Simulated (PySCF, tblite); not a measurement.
# TcS₄−: geometry, vibrations, single-point energies

Wanted: geometry, vibrations, single-point energies for TcS₄− (`[S]=[Tc-](=[S])(=[S])=[S]`).

Programs: tblite 0.8.0 and PySCF 2.14.0, with routines of our own; each step states its level. All values are computed. Atoms count from 0.

4 further runs of the same task are left out: 4 for a known fault of the program.

### Step 1. The system as given

5 atoms, charge -1, multiplicity 1; geometry from: start built from the parent or by distance geometry.

### Step 2. Geometry optimisation with GFN2-xTB

The job: settings as JSON, then the geometry in Å.

```
{"job": {"kind": "relax", "xc": "GFN2-xTB", "basis": "xTB"}, "charge": -1, "multiplicity": 1}
Tc     0.016400    -0.006000    -0.006300
S     -0.000200    -0.007100     2.134700
S      2.049500     0.000800    -0.725400
S     -1.029200     1.782500    -0.719100
S     -1.019300    -1.764500    -0.718300
```

Command:

```sh
$ OMP_NUM_THREADS=1 python redox_run.py task.json out
```

One launch serves the whole session: the jobs run in the order shown.

Output:

```text
step      E/eV     max force
  0    -438.06227    0.853
  1    -438.07477    0.259
  2    -438.07637    0.066
  3    -438.07653    0.055
  4    -438.07700    0.061
  5    -438.07712    0.061
  6    -438.07744    0.029
  7    -438.07749    0.008
```

Hardware: 1 thread of Arm Neoverse V1, shared host.

Step by step:

| step | energy from step 0 (eV) | largest force (eV/Å) |
| --- | --- | --- |
| 0 | 0.0000 | 0.8526 |
| 1 | -0.0125 | 0.2586 |
| 2 | -0.0141 | 0.0665 |
| 3 | -0.0143 | 0.0546 |
| 4 | -0.0147 | 0.0611 |
| 5 | -0.0148 | 0.0607 |
| 6 | -0.0152 | 0.0291 |
| 7 | -0.0152 | 0.0083 |

Close pairs (by a distance rule), those that changed most:

| bond | before (Å) | after (Å) | change (Å) |
| --- | --- | --- | --- |
| Tc0–S3 | 2.191 | 2.159 | -0.032 |
| Tc0–S1 | 2.141 | 2.159 | +0.018 |
| Tc0–S4 | 2.161 | 2.159 | -0.003 |
| Tc0–S2 | 2.157 | 2.159 | +0.002 |

The next job starts from the end point, and lists it.

### Step 3. Harmonic vibrations with GFN2-xTB

The job: settings as JSON, then the geometry in Å.

```
{"job": {"kind": "ir", "xc": "GFN2-xTB", "basis": "xTB"}, "charge": -1, "multiplicity": 1}
Tc     0.003377     0.001021    -0.006635
S      0.005259    -0.003722     2.152231
S      2.037814     0.003085    -0.728992
S     -1.014548     1.765606    -0.721756
S     -1.014669    -1.760294    -0.729219
```

Output:

```text
mode    cm-1     km/mol
  1     130.1      0.00
  2     130.2      0.00
  3     148.4      8.16
  4     148.4      8.18
  5     148.5      8.14
  6     455.3      0.00
  7     518.1     45.15
  8     518.2     45.14
  9     518.3     45.23
ZPE 16.242  H(298)-E 37.152  G(298)-E -66.357 kJ/mol  S 347.17 J/(mol K)
```

Which atoms move in the most intense modes:

| cm⁻¹ | km/mol | atoms |
| --- | --- | --- |
| 148 | 8.2 | Tc0 26 %, S2 22 %, S3 20 %, S1 18 % |
| 148 | 8.2 | Tc0 26 %, S4 21 %, S1 21 %, S2 16 % |
| 148 | 8.1 | Tc0 26 %, S4 20 %, S3 20 %, S2 17 % |
| 518 | 45.1 | S3 50 %, Tc0 30 %, S2 13 % |
| 518 | 45.1 | S4 51 %, Tc0 30 %, S2 11 % |
| 518 | 45.2 | S1 41 %, Tc0 30 %, S2 28 % |

### Step 4. Relaxing the molecule at BP86-D3(BJ)/ma-def2-SVP

The job: settings as JSON, then the geometry in Å.

```
{"job": {"xc": "BP86", "basis": "ma-def2-SVP", "d3": "d3bj", "grid": 1, "kind": "geom"}, "charge": -1, "multiplicity": 1}
Tc     0.003377     0.001021    -0.006635
S      0.005259    -0.003722     2.152231
S      2.037814     0.003085    -0.728992
S     -1.014548     1.765606    -0.721756
S     -1.014669    -1.760294    -0.729219
```

Output:

```text
step   0  E = -1673.67407819  max force = 0.004120
step   1  E = -1673.67406955  max force = 0.001738
step   2  E = -1673.67414004  max force = 0.000804
step   3  E = -1673.67414434  max force = 0.000583
step   4  E = -1673.67414772  max force = 0.000392
step   5  E = -1673.67414797  max force = 0.000392
optimisation converged
```

It took 55 s on 1 thread of Arm Neoverse V1, shared host.

Step by step:

```
step  energy from step 0 (eV)  largest force component (eV/Å)
   0                   0.0000                          0.2119
   1                   0.0002                          0.0894
   2                  -0.0017                          0.0413
   3                  -0.0018                          0.0300
   4                  -0.0019                          0.0202
   5                  -0.0019                          0.0202
```

Close pairs (by a distance rule), those that changed most:

```csv
bond,before (Å),after (Å),change (Å)
Tc0–S1,2.159,2.150,-0.009
Tc0–S3,2.159,2.151,-0.008
Tc0–S4,2.159,2.152,-0.007
Tc0–S2,2.159,2.153,-0.006
```

The final coordinates are the input of the step that follows.

| at the end point | value |
| --- | --- |
| point group (found at 0.08 Å tolerance) | Td |
| rotational constants (GHz, main isotopes) | 1.286, 1.284, 1.271 |

### Step 5. Single point (TcS4−): wB97X-D3(BJ)/ma-def2-SVP

Geometry: BP86-D3(BJ)/ma-def2-SVP.

The job: settings as JSON, then the geometry in Å.

```
{"job": {"kind": "sp", "xc": "wB97X", "basis": "ma-def2-SVP", "d3": "d3bj", "grid": 2}, "charge": -1, "multiplicity": 1}
Tc     0.005317     0.000531    -0.006867
S     -1.867120     0.296207     1.008223
S      1.535977    -0.433815     1.443560
S      0.501693     1.787964    -1.096053
S     -0.159429    -1.645222    -1.383531
```

Output:

```text
coarse grid: 33440 points
cycle   1  E = -1673.2637453744  dE = -9.001e+00  |g| = 5.380e-01  |ddm| = 7.019e+00
cycle   2  E = -1673.1820683328  dE =  8.168e-02  |g| = 8.786e-01  |ddm| = 2.557e+00
cycle   3  E = -1673.3341823804  dE = -1.521e-01  |g| = 3.303e-01  |ddm| = 1.841e+00
cycle   4  E = -1673.3575205596  dE = -2.334e-02  |g| = 4.962e-02  |ddm| = 3.103e-01
cycle   5  E = -1673.3580512987  dE = -5.307e-04  |g| = 1.184e-02  |ddm| = 1.693e-01
cycle   6  E = -1673.3580887561  dE = -3.746e-05  |g| = 1.865e-03  |ddm| = 8.599e-02
cycle   7  E = -1673.3580900513  dE = -1.295e-06  |g| = 1.122e-03  |ddm| = 1.107e-02
final grid: 61208 points
cycle   8  E = -1673.3580727634  dE =  1.530e-07  |g| = 1.653e-03  |ddm| = 4.859e-03
cycle   9  E = -1673.3580710049  dE =  1.758e-06  |g| = 3.219e-03  |ddm| = 6.413e-03
cycle  10  E = -1673.3580734725  dE = -2.468e-06  |g| = 8.307e-04  |ddm| = 4.817e-03
cycle  11  E = -1673.3580736395  dE = -1.670e-07  |g| = 1.233e-04  |ddm| = 1.213e-03
cycle  12  E = -1673.3580736605  dE = -2.105e-08  |g| = 1.134e-05  |ddm| = 6.507e-04
cycle  13  E = -1673.3580736607  dE = -1.460e-10  |g| = 7.340e-06  |ddm| = 5.331e-05
converged SCF energy = -1673.3580736607
```

Wall time 5.6 s (1 thread of Arm Neoverse V1, shared host); peak memory 0.55 GiB.

### Step 6. Single point (TcS₄ (-2) (doublet)): wB97X-D3(BJ)/ma-def2-SVP

Geometry: BP86-D3(BJ)/ma-def2-SVP, that of another charge or spin state.

The job: settings as JSON, then the geometry in Å.

```
{"job": {"kind": "sp", "xc": "wB97X", "basis": "ma-def2-SVP", "d3": "d3bj", "grid": 2}, "charge": -2, "multiplicity": 2}
Tc     0.005317     0.000531    -0.006867
S     -1.867120     0.296207     1.008223
S      1.535977    -0.433815     1.443560
S      0.501693     1.787964    -1.096053
S     -0.159429    -1.645222    -1.383531
```

Output:

```text
final grid: 61208 points
cycle   1  E = -1673.0780721313  dE =  1.743e-01  |g| = 6.919e-01  |ddm| = 1.446e+00
cycle   2  E = -1671.5930906267  dE =  1.485e+00  |g| = 1.952e+00  |ddm| = 4.063e+00
cycle   3  E = -1673.3048188676  dE = -1.712e+00  |g| = 4.570e-02  |ddm| = 2.733e+00
cycle   4  E = -1673.3061931525  dE = -1.374e-03  |g| = 1.215e-02  |ddm| = 1.215e-01
cycle   5  E = -1673.3063417792  dE = -1.486e-04  |g| = 3.699e-03  |ddm| = 5.406e-02
cycle   6  E = -1673.3064032090  dE = -6.143e-05  |g| = 1.888e-03  |ddm| = 2.864e-02
cycle   7  E = -1673.3064167480  dE = -1.354e-05  |g| = 1.357e-03  |ddm| = 9.520e-03
cycle   8  E = -1673.3064223451  dE = -5.597e-06  |g| = 7.090e-04  |ddm| = 6.327e-03
cycle   9  E = -1673.3064244855  dE = -2.140e-06  |g| = 3.632e-04  |ddm| = 4.510e-03
cycle  10  E = -1673.3064250044  dE = -5.190e-07  |g| = 1.710e-04  |ddm| = 2.366e-03
cycle  11  E = -1673.3064250525  dE = -4.803e-08  |g| = 9.014e-05  |ddm| = 4.946e-04
cycle  12  E = -1673.3064250786  dE = -2.613e-08  |g| = 5.596e-05  |ddm| = 4.598e-04
cycle  13  E = -1673.3064250881  dE = -9.498e-09  |g| = 2.481e-05  |ddm| = 3.381e-04
converged SCF energy = -1673.3064250881
```

Run time: 92 s. Hardware: 1 thread of Arm Neoverse V1, shared host; peak memory 0.61 GiB.

### Step 7. Relaxing the molecule with GFN2-xTB

This step treats TcS₄ (-2) (doublet).

The job: settings as JSON, then the geometry in Å.

```
{"job": {"kind": "relax", "xc": "GFN2-xTB", "basis": "xTB"}, "charge": -2, "multiplicity": 2}
Tc     0.021600    -0.005600    -0.012100
S     -1.877800     0.304900     0.985200
S      1.553400    -0.441400     1.446800
S      0.499200     1.802600    -1.116700
S     -0.162700    -1.649100    -1.372200
```

Output:

```text
step      E/eV     max force
  0    -441.09940    1.412
  1    -441.14869    0.728
  2    -441.18126    0.164
  3    -441.18280    0.087
  4    -441.18302    0.048
  5    -441.18316    0.041
  6    -441.18331    0.050
  7    -441.18357    0.077
  8    -441.18384    0.072
  9    -441.18397    0.032
 10    -441.18400    0.009
```

The steps of the relaxation:

```
step  energy from step 0 (eV)  largest force (eV/Å)
   0                   0.0000                1.4118
   1                  -0.0493                0.7278
   2                  -0.0819                0.1637
   3                  -0.0834                0.0870
   4                  -0.0836                0.0479
   5                  -0.0838                0.0413
   6                  -0.0839                0.0501
   7                  -0.0842                0.0773
   8                  -0.0844                0.0717
   9                  -0.0846                0.0318
  10                  -0.0846                0.0086
```

Close pairs (by a distance rule), those that changed most:

```
  bond  before (Å)  after (Å)  change (Å)
Tc0–S4       2.141      2.202      +0.061
Tc0–S2       2.160      2.202      +0.042
Tc0–S1       2.168      2.202      +0.034
Tc0–S3       2.172      2.202      +0.030
```

The next job starts from the end point, and lists it.

### Step 8. Harmonic vibrations with GFN2-xTB

The job: settings as JSON, then the geometry in Å.

```
{"job": {"kind": "ir", "xc": "GFN2-xTB", "basis": "xTB"}, "charge": -2, "multiplicity": 2}
Tc     0.005795     0.002088    -0.014222
S     -1.914556     0.310441     1.018350
S      1.577221    -0.437229     1.464450
S      0.524098     1.829468    -1.128354
S     -0.158876    -1.693399    -1.409263
```

Output:

```text
mode    cm-1     km/mol
  1      71.8      0.00
  2      76.6      0.00
  3     126.1     21.84
  4     126.5     21.68
  5     127.9     21.01
  6     413.9      0.00
  7     446.2    108.29
  8     446.8    108.02
  9     448.9    107.13
ZPE 13.666  H(298)-E 35.970  G(298)-E -72.426 kJ/mol  S 363.56 J/(mol K)
```

Which atoms move in the most intense modes:

```
cm⁻¹  km/mol                                atoms
 126    21.8  Tc0 28 %, S2 18 %, S4 18 %, S3 18 %
 126    21.7  Tc0 28 %, S1 19 %, S3 18 %, S4 18 %
 128    21.0  Tc0 27 %, S2 18 %, S3 18 %, S4 18 %
 446   108.3  Tc0 28 %, S1 24 %, S3 23 %, S2 13 %
 447   108.0  Tc0 29 %, S2 26 %, S4 21 %, S3 14 %
 449   107.1  Tc0 29 %, S4 21 %, S1 19 %, S3 16 %
```

### Step 9. Relaxing the molecule at BP86-D3(BJ)/ma-def2-SVP

This step treats TcS₄ (-2) (doublet).

The job: settings as JSON, then the geometry in Å.

```
{"job": {"xc": "BP86", "basis": "ma-def2-SVP", "d3": "d3bj", "grid": 1, "kind": "geom"}, "charge": -2, "multiplicity": 2}
Tc     0.005795     0.002088    -0.014222
S     -1.914556     0.310441     1.018350
S      1.577221    -0.437229     1.464450
S      0.524098     1.829468    -1.128354
S     -0.158876    -1.693399    -1.409263
```

Output:

```text
step   0  E = -1673.59721263  max force = 0.001095
step   1  E = -1673.59664472  max force = 0.002434
step   2  E = -1673.59703589  max force = 0.001364
step   3  E = -1673.59712897  max force = 0.000456
step   4  E = -1673.59716369  max force = 0.000771
step   5  E = -1673.59718405  max force = 0.000424
step   6  E = -1673.59715870  max force = 0.000445
step   7  E = -1673.59717801  max force = 0.000260
step   8  E = -1673.59717591  max force = 0.000234
optimisation converged
```

Run time: 5.1 min. Hardware: 1 thread of Arm Neoverse V1, shared host; peak memory 0.5 GiB.

The steps of the relaxation: (the energy doesn't fall at every step)

```csv
step,energy from step 0 (eV),largest force component (eV/Å)
0,0.0000,0.0563
1,0.0155,0.1252
2,0.0048,0.0701
3,0.0023,0.0234
4,0.0013,0.0396
5,0.0008,0.0218
6,0.0015,0.0229
7,0.0009,0.0134
8,0.0010,0.0120
```

Close pairs (by a distance rule), those that changed most:

```
  bond  before (Å)  after (Å)  change (Å)
Tc0–S2       2.202      2.204      +0.002
Tc0–S4       2.202      2.203      +0.001
Tc0–S1       2.202      2.203      +0.001
Tc0–S3       2.202      2.202      -0.000
```

The next job starts from the end point, and lists it.

```
                         at the end point                value
  point group (found at 0.08 Å tolerance)                   Td
rotational constants (GHz, main isotopes)  1.232, 1.222, 1.211
                                     ⟨S²⟩                0.754
```

### Step 10. Single point (TcS₄−): wB97X-D3(BJ)/ma-def2-SVP

Geometry: BP86-D3(BJ)/ma-def2-SVP, that of another charge or spin state.

The job: settings as JSON, then the geometry in Å.

```
{"job": {"kind": "sp", "xc": "wB97X", "basis": "ma-def2-SVP", "d3": "d3bj", "grid": 2}, "charge": -1, "multiplicity": 1}
Tc     0.009511    -0.000373    -0.011912
S     -1.367432    -0.135829     1.701984
S      2.088564    -0.217315     0.687164
S     -0.209571     1.957333    -0.995753
S     -0.487798    -1.592841    -1.450691
```

Output:

```text
coarse grid: 33440 points
cycle   1  E = -1673.2530173529  dE = -9.131e+00  |g| = 5.204e-01  |ddm| = 6.301e+00
cycle   2  E = -1673.1825625632  dE =  7.045e-02  |g| = 8.361e-01  |ddm| = 2.303e+00
cycle   3  E = -1673.3124524180  dE = -1.299e-01  |g| = 3.690e-01  |ddm| = 1.501e+00
cycle   4  E = -1673.3417163089  dE = -2.926e-02  |g| = 5.330e-02  |ddm| = 3.268e-01
cycle   5  E = -1673.3423327407  dE = -6.164e-04  |g| = 1.317e-02  |ddm| = 1.441e-01
cycle   6  E = -1673.3423804576  dE = -4.772e-05  |g| = 1.907e-03  |ddm| = 7.879e-02
cycle   7  E = -1673.3423826938  dE = -2.236e-06  |g| = 7.053e-04  |ddm| = 1.176e-02
final grid: 61208 points
cycle   8  E = -1673.3423811295  dE = -3.031e-07  |g| = 1.042e-03  |ddm| = 3.332e-03
cycle   9  E = -1673.3423797526  dE =  1.377e-06  |g| = 2.858e-03  |ddm| = 4.286e-03
cycle  10  E = -1673.3423815305  dE = -1.778e-06  |g| = 3.655e-04  |ddm| = 3.153e-03
cycle  11  E = -1673.3423815840  dE = -5.346e-08  |g| = 1.827e-04  |ddm| = 6.260e-04
cycle  12  E = -1673.3423816318  dE = -4.781e-08  |g| = 2.854e-05  |ddm| = 9.983e-04
cycle  13  E = -1673.3423816323  dE = -5.448e-10  |g| = 7.906e-06  |ddm| = 9.044e-05
converged SCF energy = -1673.3423816323
```

Run time: 5.4 s. Hardware: 1 thread of Arm Neoverse V1, shared host; peak memory 0.56 GiB.

### Step 11. Single point (TcS₄ (-2) (doublet)): wB97X-D3(BJ)/ma-def2-SVP

Geometry: BP86-D3(BJ)/ma-def2-SVP.

The job: settings as JSON, then the geometry in Å.

```
{"job": {"kind": "sp", "xc": "wB97X", "basis": "ma-def2-SVP", "d3": "d3bj", "grid": 2}, "charge": -2, "multiplicity": 2}
Tc     0.009511    -0.000373    -0.011912
S     -1.367432    -0.135829     1.701984
S      2.088564    -0.217315     0.687164
S     -0.209571     1.957333    -0.995753
S     -0.487798    -1.592841    -1.450691
```

Output:

```text
final grid: 61208 points
cycle   1  E = -1673.0456169756  dE =  2.011e-01  |g| = 7.274e-01  |ddm| = 1.353e+00
cycle   2  E = -1671.1736027711  dE =  1.872e+00  |g| = 2.147e+00  |ddm| = 3.572e+00
cycle   3  E = -1673.3006251533  dE = -2.127e+00  |g| = 4.758e-02  |ddm| = 2.461e+00
cycle   4  E = -1673.3021510209  dE = -1.526e-03  |g| = 1.281e-02  |ddm| = 1.204e-01
cycle   5  E = -1673.3023228404  dE = -1.718e-04  |g| = 4.418e-03  |ddm| = 5.258e-02
cycle   6  E = -1673.3024073007  dE = -8.446e-05  |g| = 2.738e-03  |ddm| = 2.725e-02
cycle   7  E = -1673.3024296779  dE = -2.238e-05  |g| = 2.008e-03  |ddm| = 1.040e-02
cycle   8  E = -1673.3024459577  dE = -1.628e-05  |g| = 9.091e-04  |ddm| = 1.069e-02
cycle   9  E = -1673.3024515425  dE = -5.585e-06  |g| = 5.832e-04  |ddm| = 7.155e-03
cycle  10  E = -1673.3024531076  dE = -1.565e-06  |g| = 3.317e-04  |ddm| = 3.846e-03
cycle  11  E = -1673.3024534428  dE = -3.352e-07  |g| = 1.638e-04  |ddm| = 1.424e-03
...
cycle  38  E = -1673.3024817779  dE = -2.156e-07  |g| = 4.420e-05  |ddm| = 5.115e-03
cycle  39  E = -1673.3024819653  dE = -1.875e-07  |g| = 5.608e-05  |ddm| = 5.094e-03
cycle  40  E = -1673.3024823255  dE = -3.602e-07  |g| = 2.713e-05  |ddm| = 1.211e-02
cycle  41  E = -1673.3024825215  dE = -1.960e-07  |g| = 5.916e-05  |ddm| = 9.542e-03
cycle  42  E = -1673.3024824925  dE =  2.903e-08  |g| = 2.984e-05  |ddm| = 1.870e-03
cycle  43  E = -1673.3024826481  dE = -1.556e-07  |g| = 1.804e-05  |ddm| = 1.072e-02
cycle  44  E = -1673.3024826682  dE = -2.014e-08  |g| = 1.440e-05  |ddm| = 2.030e-03
cycle  45  E = -1673.3024826921  dE = -2.381e-08  |g| = 9.017e-06  |ddm| = 3.257e-03
cycle  46  E = -1673.3024827059  dE = -1.385e-08  |g| = 7.308e-06  |ddm| = 2.755e-03
cycle  47  E = -1673.3024827111  dE = -5.228e-09  |g| = 6.084e-06  |ddm| = 1.711e-03
converged SCF energy = -1673.3024827111
```

Run time: 1.7 min. Hardware: 1 thread of Arm Neoverse V1, shared host; peak memory 0.63 GiB.

### Step 12. Summary of results

| quantity | value |
| --- | --- |
| strongest single infrared mode (GFN2-xTB) | 518 cm⁻¹, 45 km/mol |
| zero-point energy (GFN2-xTB) | 3.9 kcal/mol |
| rotational constants (main isotopes) | 1.29, 1.28, 1.27 GHz |

**Reading.** All 9 modes are real, so the xTB geometry is a minimum. GFN2-xTB is a fitted tight-binding method: band positions and strengths are rough. Its intensities can rank the bands wrongly. With BP86/ma-def2-SVP, its start was all but relaxed already: 5 steps gained 1.9 meV. Steps that list no spin-orbit terms leave them out, which matters at and beside the heavy atoms.
